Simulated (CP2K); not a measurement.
# A workflow on [CH4BN2]− (SMILES N#C[BH2-]N), part 2 of 2

CP2K 2026.2. The steps go on from the part before.

## 5. Energy and forces at GFN2-xTB (run 4)

File gas.inp:

```
&GLOBAL
  PROJECT gas
  RUN_TYPE ENERGY_FORCE
  PRINT_LEVEL MEDIUM
&END GLOBAL

&FORCE_EVAL
  METHOD Quickstep
  &DFT
    CHARGE -1
    MULTIPLICITY 1
    ! Quickstep
    &QS
      METHOD XTB
      EPS_DEFAULT 1.0E-10
      &XTB
        GFN_TYPE TBLITE
        &TBLITE
          METHOD GFN2
        &END TBLITE
        CHECK_ATOMIC_CHARGES F
      &END XTB
    &END QS
    ! cluster boundary conditions
    &POISSON
      PERIODIC NONE
      POISSON_SOLVER ANALYTIC
    &END POISSON
    &SCF
      SCF_GUESS ATOMIC
      EPS_SCF 1.0E-06
      MAX_SCF 150
      ADDED_MOS 4
      &DIAGONALIZATION
        ALGORITHM STANDARD
      &END DIAGONALIZATION
      &MIXING
        METHOD DIRECT_P_MIXING
        ALPHA 0.4
      &END MIXING
      &SMEAR ON
        METHOD FERMI_DIRAC
        ELECTRONIC_TEMPERATURE [K] 300
      &END SMEAR
    &END SCF
    ! extra output
    &PRINT
      &MOMENTS
        PERIODIC F
        REFERENCE COM
        MAX_MOMENT 1
      &END MOMENTS
      &MO ON
        ENERGIES T
        OCCUPATION_NUMBERS T
        NDIGITS 6
        &EACH
          QS_SCF 0
        &END EACH
        ADD_LAST NUMERIC
      &END MO
      &HIRSHFELD OFF
      &END HIRSHFELD
    &END PRINT
  &END DFT
  ! structure
  &SUBSYS
    &CELL
      ABC [angstrom] 13.2 12.9 13.1
      PERIODIC NONE
    &END CELL
    &COORD
      N      1.672440    -0.515564     1.952100
      C      0.942380    -0.113074     1.149510
      B      0.022880     0.477796     0.032210
      N     -1.031350    -0.598444    -0.394350
      H      0.807900     0.829030    -0.951580
      H     -0.555350     1.460166     0.468300
      H     -0.550220    -1.421864    -0.750370
      H     -1.570470    -0.235194    -1.177730
    &END COORD
    &TOPOLOGY
      &CENTER_COORDINATES
      &END CENTER_COORDINATES
    &END TOPOLOGY
  &END SUBSYS
  &PRINT
    &FORCES ON
    &END FORCES
  &END PRINT
&END FORCE_EVAL
```

Launch:

```console
$ OMP_NUM_THREADS=1 cp2k.psmp -i gas.inp > gas.out 2>&1
```

Standard output:

```text
CP2K| version string:                                       CP2K version 2026.2
[...]
 GLOBAL| Method name                                                        CP2K
[...]
 GLOBAL| Run type                                                   ENERGY_FORCE
[...]
                             - Atoms:                                          8
[...]
                             - Spherical basis functions:                     20
[...]
 Number of electrons:                                                         22
[...]
  *** SCF run converged in    14 steps ***
[...]
  Fermi energy:                                                -0.01890054908517
[...]
 TB_DIPOLE| Moment [Debye]         -0.38514926      -1.41731181       0.36298405
 TB_DIPOLE| Derivative [a.u.]       0.00000000       0.00000000       0.00000000
[...]
 ENERGY| Total FORCE_EVAL ( QS ) energy [hartree]            -11.422432411317132
 FORCES| Atomic forces [hartree/bohr]
 FORCES|   Atom     x               y               z               |f|
 FORCES|      1 -6.89894047E-04  7.78660937E-05 -2.64278272E-04   7.42872755E-04
 FORCES|      2  9.11381917E-04  5.66828437E-04 -1.45083573E-03   1.80467055E-03
 FORCES|      3  4.50251580E-03  1.25670890E-03 -6.95554174E-03   8.38042521E-03
 FORCES|      4  1.83553477E-03  1.79345588E-03 -8.44391032E-04   2.70160472E-03
 FORCES|      5 -7.59659478E-03 -3.45316099E-03  9.93830736E-03   1.29769999E-02
 FORCES|      6  8.91697565E-04 -1.78153392E-04 -1.23754309E-03   1.53570052E-03
 FORCES|      7 -1.93300983E-04  2.47466666E-04  1.71052117E-04   3.57580547E-04
 FORCES|      8  3.38659761E-04 -3.11011590E-04  6.43230387E-04   7.90673114E-04
 FORCES| Sum     1.54607230E-16  7.51352106E-17 -1.86265933E-16
 FORCES| Total atomic force                                       2.53463396E-16
[...]
```

Wall time 1.1 s (1 thread of Intel Xeon Platinum 8259CL at 2.50GHz (Skylake/Cascade Lake), shared host); peak memory 0.19 GiB.

## 6. Energy and forces at GFN2-xTB (run 5)

File job.inp:

```
&GLOBAL
    PROJECT job
    RUN_TYPE ENERGY_FORCE
    PRINT_LEVEL MEDIUM
&END

&FORCE_EVAL
    METHOD Quickstep
    &DFT
        CHARGE -1
        # Quickstep
        &QS
            METHOD XTB
            EPS_DEFAULT 1.0E-10
            &XTB
                GFN_TYPE TBLITE
                &TBLITE
                    METHOD GFN2
                &END
                CHECK_ATOMIC_CHARGES F
            &END
        &END
        &POISSON
            PERIODIC NONE
            POISSON_SOLVER ANALYTIC
        &END
        # self-consistent field
        &SCF
            SCF_GUESS ATOMIC
            EPS_SCF 1.0E-06
            MAX_SCF 150
            ADDED_MOS 4
            &DIAGONALIZATION
                ALGORITHM STANDARD
            &END
            &MIXING
                METHOD DIRECT_P_MIXING
                ALPHA 0.4
            &END
            &SMEAR ON
                METHOD FERMI_DIRAC
                ELECTRONIC_TEMPERATURE [K] 300
            &END
        &END
        &PRINT
            &MOMENTS
                PERIODIC F
                REFERENCE COM
                MAX_MOMENT 1
            &END
            &MO ON
                ENERGIES T
                OCCUPATION_NUMBERS T
                NDIGITS 6
                &EACH
                    QS_SCF 0
                &END
                ADD_LAST NUMERIC
            &END
            &HIRSHFELD OFF
            &END
        &END
    &END
    # atoms, cell and kinds
    &SUBSYS
        # box in angstrom
        &CELL
            ABC 13.2 12.9 13.1
            PERIODIC NONE
        &END
        &COORD
            N      1.635072    -0.532283     1.998929
            C      0.905012    -0.129793     1.196339
            B     -0.014488     0.461077     0.079039
            N     -1.068718    -0.615163    -0.347521
            H      0.807900     0.829030    -0.951580
            H     -0.592718     1.443447     0.515129
            H     -0.587588    -1.438583    -0.703541
            H     -1.607838    -0.251913    -1.130901
        &END
        &TOPOLOGY
            &CENTER_COORDINATES
            &END
        &END
    &END
    &PRINT
        &FORCES ON
        &END
    &END
&END
```

Launch:

```console
$ OMP_NUM_THREADS=1 cp2k.psmp -i job.inp -o job.out
```

Standard output:

```text
CP2K| version string:                                       CP2K version 2026.2
[...]
 GLOBAL| Method name                                                        CP2K
[...]
 GLOBAL| Run type                                                   ENERGY_FORCE
[...]
                             - Atoms:                                          8
[...]
                             - Spherical basis functions:                     20
[...]
 Number of electrons:                                                         22
[...]
  *** SCF run converged in    14 steps ***
[...]
  Fermi energy:                                                -0.02150556685900
[...]
 TB_DIPOLE| Moment [Debye]         -0.54195455      -1.52763116       0.57453642
 TB_DIPOLE| Derivative [a.u.]       0.00000000       0.00000000       0.00000000
[...]
 ENERGY| Total FORCE_EVAL ( QS ) energy [hartree]            -11.420407112681726
 FORCES| Atomic forces [hartree/bohr]
 FORCES|   Atom     x               y               z               |f|
 FORCES|      1 -1.31410781E-03  2.55000974E-04 -5.21769473E-04   1.43671438E-03
 FORCES|      2  1.77700379E-03  9.10119080E-04 -2.74903558E-03   3.39753673E-03
 FORCES|      3  5.78422356E-03  1.41114290E-03 -1.00741187E-02   1.17019842E-02
 FORCES|      4  3.95376391E-03  3.48265765E-03 -1.33123360E-03   5.43445823E-03
 FORCES|      5 -1.20573453E-02 -5.53655860E-03  1.58729827E-02   2.06877895E-02
 FORCES|      6  1.83142074E-03 -4.93489538E-04 -2.45557043E-03   3.10281485E-03
 FORCES|      7 -3.01213960E-04  3.31548802E-04  3.52013357E-04   5.69708576E-04
 FORCES|      8  3.26255031E-04 -3.60421264E-04  9.06731732E-04   1.02883831E-03
 FORCES| Sum     1.23599048E-17 -1.63931368E-16 -1.57317735E-16
 FORCES| Total atomic force                                       2.27541492E-16
[...]
```

It took 1.2 s on 1 thread of Intel Xeon Platinum 8259CL at 2.50GHz (Skylake/Cascade Lake), shared host; peak memory 0.19 GiB.

## 7. Energy and gradient at GFN2-xTB (run 6)

File job.inp:

```
&GLOBAL
   PROJECT job
   RUN_TYPE ENERGY_FORCE
   PRINT_LEVEL MEDIUM
&END

&FORCE_EVAL
   METHOD QUICKSTEP
   &DFT
      CHARGE -1
      &QS
         METHOD XTB
         EPS_DEFAULT 1.0E-10
         &XTB
            GFN_TYPE TBLITE
            &TBLITE
               METHOD GFN2
            &END
            CHECK_ATOMIC_CHARGES F
         &END
      &END
      &POISSON
         PERIODIC NONE
         POISSON_SOLVER ANALYTIC
      &END
      &SCF
         SCF_GUESS ATOMIC
         EPS_SCF 1.0E-06
         MAX_SCF 150
         ADDED_MOS 4
         &DIAGONALIZATION
            ALGORITHM STANDARD
         &END
         &MIXING
            METHOD DIRECT_P_MIXING
            ALPHA 0.4
         &END
         &SMEAR ON
            METHOD FERMI_DIRAC
            ELECTRONIC_TEMPERATURE [K] 300
         &END
      &END
      &PRINT
         &MOMENTS
            PERIODIC F
            REFERENCE COM
            MAX_MOMENT 1
         &END
         &MO ON
            ENERGIES T
            OCCUPATION_NUMBERS T
            NDIGITS 6
            &EACH
               QS_SCF 0
            &END
            ADD_LAST NUMERIC
         &END
         &HIRSHFELD OFF
         &END
      &END
   &END
   &SUBSYS
      &CELL
         ABC 13.2 12.9 13.1
         PERIODIC NONE
      &END
      &COORD
         N      1.560337    -0.565721     2.092588
         C      0.830277    -0.163231     1.289998
         B     -0.089223     0.427639     0.172698
         N     -1.143453    -0.648601    -0.253862
         H      0.807900     0.829030    -0.951580
         H     -0.667453     1.410009     0.608788
         H     -0.662323    -1.472021    -0.609882
         H     -1.682573    -0.285351    -1.037242
      &END
      &TOPOLOGY
         &CENTER_COORDINATES
         &END
      &END
   &END
   &PRINT
      &FORCES ON
      &END
   &END
&END
```

Launch:

```console
$ OMP_NUM_THREADS=1 cp2k.psmp -i job.inp > job.out 2>&1
```

Standard output:

```text
CP2K| version string:                                       CP2K version 2026.2
[...]
 GLOBAL| Method name                                                        CP2K
[...]
 GLOBAL| Run type                                                   ENERGY_FORCE
[...]
                             - Atoms:                                          8
[...]
                             - Spherical basis functions:                     20
[...]
 Number of electrons:                                                         22
[...]
  *** SCF run converged in    15 steps ***
[...]
  Fermi energy:                                                -0.02907225586704
[...]
 TB_DIPOLE| Moment [Debye]         -0.91589295      -1.79805593       1.07720198
 TB_DIPOLE| Derivative [a.u.]       0.00000000       0.00000000       0.00000000
[...]
 ENERGY| Total FORCE_EVAL ( QS ) energy [hartree]            -11.414976653263643
 FORCES| Atomic forces [hartree/bohr]
 FORCES|   Atom     x               y               z               |f|
 FORCES|      1 -2.70408854E-03  6.89882960E-04 -1.21574850E-03   3.04402328E-03
 FORCES|      2  3.63218853E-03  1.45107291E-03 -5.01061265E-03   6.35646483E-03
 FORCES|      3  2.61763565E-03 -1.01915155E-03 -9.33896577E-03   9.75228013E-03
 FORCES|      4  8.44595968E-03  7.05365850E-03 -2.38933226E-03   1.12604281E-02
 FORCES|      5 -1.53556843E-02 -7.18090155E-03  2.04463573E-02   2.65596671E-02
 FORCES|      6  3.60200407E-03 -1.06771879E-03 -4.78662588E-03   6.08491940E-03
 FORCES|      7 -5.39587288E-04  5.29505562E-04  7.80184241E-04   1.08637840E-03
 FORCES|      8  3.01572209E-04 -4.56348037E-04  1.51474352E-03   1.61048045E-03
 FORCES| Sum    -3.30844293E-16 -1.20725912E-16 -3.82940207E-16
 FORCES| Total atomic force                                       5.20265215E-16
[...]
```

Run time: 1.2 s. Hardware: 1 thread of Intel Xeon Platinum 8259CL at 2.50GHz (Skylake/Cascade Lake), shared host; peak memory 0.19 GiB.

## 8. Results

This closing draws on all 2 parts.

| quantity | value |
| --- | --- |
| run 1, GFN2-xTB: total energy | -11.41793 Eh |
| run 1, GFN2-xTB: HOMO energy | -3.85 eV |
| run 1, GFN2-xTB: LUMO energy | 0.55 eV |
| run 1, GFN2-xTB: HOMO–LUMO gap | 4.41 eV |
| run 1, GFN2-xTB: largest force on an atom | 2.734 eV/Å |
| run 2, GFN2-xTB: total energy | -11.42213 Eh |
| run 2, GFN2-xTB: HOMO energy | -3.93 eV |
| run 2, GFN2-xTB: LUMO energy | 0.50 eV |
| run 2, GFN2-xTB: HOMO–LUMO gap | 4.43 eV |
| run 2, GFN2-xTB: largest force on an atom | 1.065 eV/Å |
| run 3, GFN2-xTB: total energy | -11.42325 Eh |
| run 3, GFN2-xTB: HOMO energy | -4.00 eV |
| run 3, GFN2-xTB: LUMO energy | 0.44 eV |
| run 3, GFN2-xTB: HOMO–LUMO gap | 4.45 eV |
| run 3, GFN2-xTB: largest force on an atom | 0.030 eV/Å |
| run 4, GFN2-xTB: total energy | -11.42243 Eh |
| run 4, GFN2-xTB: HOMO energy | -4.08 eV |
| run 4, GFN2-xTB: LUMO energy | 0.38 eV |
| run 4, GFN2-xTB: HOMO–LUMO gap | 4.46 eV |
| run 4, GFN2-xTB: largest force on an atom | 0.667 eV/Å |
| run 5, GFN2-xTB: total energy | -11.42041 Eh |
| run 5, GFN2-xTB: HOMO energy | -4.16 eV |
| run 5, GFN2-xTB: LUMO energy | 0.31 eV |
| run 5, GFN2-xTB: HOMO–LUMO gap | 4.47 eV |
| run 5, GFN2-xTB: largest force on an atom | 1.064 eV/Å |
| run 6, GFN2-xTB: total energy | -11.41498 Eh |
